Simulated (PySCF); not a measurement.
# C5H5Br: runs on many settings, part 2 of 2

PySCF 2.14.0. Atoms count from 0.

**5. Shielding tensors: PBE0/pcSseg-1**

The job: settings as JSON, then the geometry in Å.

```
{"job": {"kind": "nmr", "xc": "PBE0", "basis": "pcSseg-1", "pop": true, "scf": {"guess": "random", "max_cycle": 95}}, "charge": 0, "multiplicity": 1}
Br    -2.149716     1.943512    -0.630970
C     -0.701613     0.799854    -0.257576
C      0.604744     1.102241    -0.300689
C      1.350478    -0.081144     0.065894
C      0.504380    -1.087851     0.328361
C     -0.902449    -0.623072     0.146691
H      1.041091     2.048967    -0.559446
H      2.423651    -0.111487     0.111703
H      0.753604    -2.089078     0.625711
H     -1.430688    -1.193352    -0.620716
H     -1.488057    -0.705920     1.065074
```

Method: GIAO PBE0/pcSseg-1 NMR shielding, non-relativistic, gas phase.

What it wrote:

```text
start from random orthonormal orbitals
final grid: 95976 points
cycle   1  E = -2442.2272116572  dE = -1.783e+03  |g| = 7.062e+01  |ddm| = 6.191e+02
cycle   2  E = -2215.4109294950  dE =  2.268e+02  |g| = 3.004e+01  |ddm| = 4.783e+01
cycle   3  E = -2388.0073679942  dE = -1.726e+02  |g| = 3.034e+01  |ddm| = 5.500e+01
cycle   4  E = -2746.5405432894  dE = -3.585e+02  |g| = 9.614e+00  |ddm| = 5.392e+01
cycle   5  E = -2692.5516474422  dE =  5.399e+01  |g| = 1.130e+01  |ddm| = 3.203e+01
cycle   6  E = -2750.5202869241  dE = -5.797e+01  |g| = 5.743e+00  |ddm| = 3.347e+01
cycle   7  E = -2719.9515323649  dE =  3.057e+01  |g| = 9.674e+00  |ddm| = 2.559e+01
cycle   8  E = -2764.4445099263  dE = -4.449e+01  |g| = 2.284e+00  |ddm| = 1.518e+01
cycle   9  E = -2766.6572658650  dE = -2.213e+00  |g| = 7.823e-01  |ddm| = 7.089e+00
cycle  10  E = -2766.7509664644  dE = -9.370e-02  |g| = 5.743e-01  |ddm| = 1.258e+00
cycle  11  E = -2766.8223349573  dE = -7.137e-02  |g| = 1.319e-01  |ddm| = 5.683e-01
cycle  12  E = -2766.8263361849  dE = -4.001e-03  |g| = 3.654e-02  |ddm| = 1.333e-01
cycle  13  E = -2766.8265896526  dE = -2.535e-04  |g| = 9.041e-03  |ddm| = 3.450e-02
cycle  14  E = -2766.8266083275  dE = -1.867e-05  |g| = 4.202e-03  |ddm| = 1.409e-02
cycle  15  E = -2766.8266120955  dE = -3.768e-06  |g| = 1.919e-03  |ddm| = 5.643e-03
cycle  16  E = -2766.8266129558  dE = -8.604e-07  |g| = 5.357e-04  |ddm| = 2.100e-03
cycle  17  E = -2766.8266130245  dE = -6.869e-08  |g| = 1.016e-04  |ddm| = 5.063e-04
cycle  18  E = -2766.8266130271  dE = -2.561e-09  |g| = 2.691e-05  |ddm| = 1.271e-04
cycle  19  E = -2766.8266130273  dE = -1.692e-10  |g| = 9.829e-06  |ddm| = 3.636e-05
converged SCF energy = -2766.8266130273

GIAO shielding tensors (ppm)
atom      isotropic    diamagn.    paramagn.     s11        s22        s33       span
  0 Br    2131.678    3120.722    -989.044   1520.407   2020.552   2854.074   1333.666
  1 C       39.677     255.492    -215.815    -52.624     66.030    105.626    158.250
  2 C       45.061     249.336    -204.275    -56.645     56.968    134.860    191.505
  3 C       46.578     252.320    -205.742    -55.962     48.601    147.094    203.055
  4 C       45.281     253.593    -208.312    -56.222     40.423    151.642    207.864
  5 C      135.034     247.376    -112.342    119.810    127.304    157.987     38.177
  6 H       24.922      30.730      -5.808     22.407     22.638     29.722      7.316
  7 H       24.929      30.504      -5.575     23.575     24.238     26.974      3.399
  8 H       25.064      30.753      -5.689     23.868     25.205     26.120      2.252
  9 H       28.529      28.088       0.441     23.406     28.360     33.821     10.415
 10 H       28.531      28.096       0.435     23.401     28.375     33.817     10.416
```

Wall time 20 s (1 thread of Arm Neoverse V2, shared host); peak memory 0.76 GiB.

Despite a poor start guess, the SCF converged in 19 cycles.

The references, computed at this level on geometries of the same kind, shield at (ppm): 1H TMS 31.72, 13C TMS 186.9, 79Br HBr 2622. Their shielding less the atom's gives the shift. The references are single molecules in the gas phase. Atoms listed in one row are averaged.

```csv
atoms,environment,σ (ppm),δ (ppm),δ scaled to CDCl3
C1,fully substituted alkene carbon,39.7,147.2,126.9
C2,alkene CH,45.1,141.9,136.5
C4,alkene CH,45.3,141.6,136.3
C3,alkene CH,46.6,140.3,135.1
C5,allylic sp3 CH2,135.0,51.9,48.7
H6,hydrogen on an alkene CH,24.92,6.79,6.51
H7,hydrogen on an alkene CH,24.93,6.79,6.51
H8,hydrogen on an alkene CH,25.06,6.65,6.38
"H9, H10",hydrogen on an allylic sp3 CH2,28.53,3.19,3.11
Br0,bromine bonded to C,2132,490,–
```

The scaled column applies a straight-line fit of computed shieldings to shifts measured in CDCl3, with any fitted terms for Cl, Br or S neighbours (root-mean-square error 0.16 ppm for H, 1.9 ppm for C).

Charges from the same density, by scheme (e):

```csv
atoms,Mulliken,IAO,Hirshfeld,ESP fit
Br0,-0.09,0.02,-0.03,-0.04
C1,-0.26,-0.08,-0.01,-0.21
C2,0.03,-0.17,-0.07,0.04
C3,-0.07,-0.16,-0.06,-0.23
C4,-0.16,-0.16,-0.05,-0.16
C5,-0.05,-0.28,-0.08,-0.01
```

Mayer bond orders: Br0–C1 1.04, C1–C2 1.68, C2–C3 1.10, C3–C4 1.77, C4–C5 1.05, C5–C1 1.02.

Ring of atoms C1, C2, C3, C4, C5: NICS(0) -2.9, NICS(1) -5.0, NICS(1)zz -9.4 ppm (means of both faces).

**6. Ultraviolet spectrum: PBE0/def2-SVPD**

The job, as its differences from that of step 5:

```diff
@@ -1,2 +1,2 @@
-{"job": {"kind": "nmr", "xc": "PBE0", "basis": "pcSseg-1", "pop": true, "scf": {"guess": "random", "max_cycle": 95}}, "charge": 0, "multiplicity": 1}
+{"job": {"kind": "uv", "xc": "PBE0", "basis": "def2-SVPD", "nstates": 12, "ntriplets": 2, "tda": true, "grid": 1}, "charge": 0, "multiplicity": 1}
 Br    -2.149716     1.943512    -0.630970
```

Method: TDA PBE0/def2-SVPD, vertical, gas phase, core orbitals frozen in the response.

What it wrote:

```text
final grid: 45592 points
cycle   1  E = -2766.6576617791  dE = -1.266e-01  |g| = 3.463e-01  |ddm| = 7.209e+00
cycle   2  E = -2766.6353412434  dE =  2.232e-02  |g| = 4.510e-01  |ddm| = 1.576e+00
cycle   3  E = -2766.6868445965  dE = -5.150e-02  |g| = 8.601e-02  |ddm| = 1.094e+00
cycle   4  E = -2766.6885709833  dE = -1.726e-03  |g| = 3.687e-02  |ddm| = 3.559e-01
cycle   5  E = -2766.6889040058  dE = -3.330e-04  |g| = 7.643e-03  |ddm| = 9.897e-02
cycle   6  E = -2766.6889217601  dE = -1.775e-05  |g| = 2.900e-03  |ddm| = 2.164e-02
cycle   7  E = -2766.6889232149  dE = -1.455e-06  |g| = 3.959e-04  |ddm| = 4.922e-03
cycle   8  E = -2766.6889232451  dE = -3.022e-08  |g| = 2.024e-04  |ddm| = 9.703e-04
cycle   9  E = -2766.6889232541  dE = -8.976e-09  |g| = 7.664e-05  |ddm| = 4.657e-04
cycle  10  E = -2766.6889232556  dE = -1.534e-09  |g| = 1.946e-05  |ddm| = 1.899e-04
cycle  11  E = -2766.6889232557  dE = -8.458e-11  |g| = 5.879e-06  |ddm| = 5.738e-05
converged SCF energy = -2766.6889232557

Static polarisability (au): isotropic 77.754, principal 53.034 77.284 102.944

Singlet excitations
state   eV       nm        f      main configurations
  1   5.0071    247.6   0.22970   H->L 0.95
  2   5.2114    237.9   0.00004   H->L+1 0.97
  3   5.9520    208.3   0.00014   H-1->L 0.98
  4   6.1181    202.7   0.01460   H->L+2 0.98
  5   6.5156    190.3   0.00506   H-2->L 0.52, H->L+3 0.41
  6   6.8085    182.1   0.00123   H->L+4 0.53, H->L+5 0.41
  7   6.8436    181.2   0.00269   H-1->L+1 0.95
  8   6.8935    179.9   0.00013   H->L+5 0.55, H->L+4 0.42
  9   7.1601    173.2   0.03046   H-3->L 0.36, H-2->L 0.29, H->L+3 0.24
 10   7.4433    166.6   0.00962   H->L+8 0.62, H->L+7 0.20
 11   7.4523    166.4   0.01494   H->L+6 0.78, H-3->L 0.13
 12   7.4664    166.1   0.00292   H->L+7 0.55, H->L+8 0.28, H-2->L+1 0.13

Triplet excitations (Tamm-Dancoff, eV): 2.8737 4.7597
```

Run time: 13 s. Hardware: 1 thread of Arm Neoverse V2, shared host; peak memory 0.78 GiB.

In short: HOMO -6.40 eV, LUMO -0.99 eV; lowest singlet 5.01 eV.

**7. Side by side: electronic excitations**

Excitations and ground-state properties, with basis size and wall time:

```csv
run,lowest singlet (eV),brightest (eV),f,gap (eV),α (Å³),μ (D),functions,time
PW91/pcSseg-1,4.75,4.75,0.204,3.52,10.00,1.30,151,21 s
PBE0/def2-SVPD,5.01,5.01,0.230,5.41,11.52,1.56,181,13 s
```

**8. What came out**

This closing draws on all 2 parts.

| quantity | value |
| --- | --- |
| lowest singlet (PW91/pcSseg-1) | 4.75 eV (261 nm), f = 0.204 |
| lowest triplet | 2.90 eV |
| surface potential, least and greatest | -0.53 V and 0.90 V |
| largest coupling of the table (PBE0/def2-TZVP) | 1J(C,H) C4–H8, 163.5 Hz |
| 13C shifts against TMS (PBE0/pcSseg-1) | 147.2, 141.9, 141.6, 140.3, 51.9 ppm |
| 1H shifts against TMS (PBE0/pcSseg-1, means over atoms taken as alike) | 6.79, 6.79, 6.65, 3.19 ppm |
| 79Br shifts against HBr (PBE0/pcSseg-1) | 490 ppm |
| range of the lowest singlet | 4.75 to 5.01 eV |
| property runs in this session | 5, of which 1 failed and 0 gave unsound results |

What this shows: Single values in the summary come from the first run of each kind that ended normally (PW91/pcSseg-1; PBE0/def2-TZVP; PBE0/pcSseg-1), which need not be the best level. The first singlet state (HOMO→LUMO 0.87) lies at 4.75 eV and is bright. The lowest triplet lies 1.86 eV below the lowest singlet. By nearest atom (PW91/pcSseg-1), the HOMO sits on C1, C4 about 22 % each; Br0 22 % and the LUMO on C1, C4 about 23 % each; C2, C3 about 13 % each. In the run at PBE0/def2-TZVP, the largest coupling of the table is C4–H8, 163.5 Hz, of which the Fermi-contact term gives 162.5 Hz. Couplings across rotatable bonds belong to this one conformer; where others are populated, the observed values are averages. C1 stands next to heavy halogen, whose spin-orbit shielding this run leaves out, so the computed shift lies too far downfield, most of all for carbon beside Br or I. At PBE0/pcSseg-1: The largest span, 1334 ppm, is at Br0, where the paramagnetic term is -989 ppm. Spin-orbit coupling is left out, which matters for shieldings and couplings at and beside the heavy atoms. Couplings from bases without tight functions are rough.
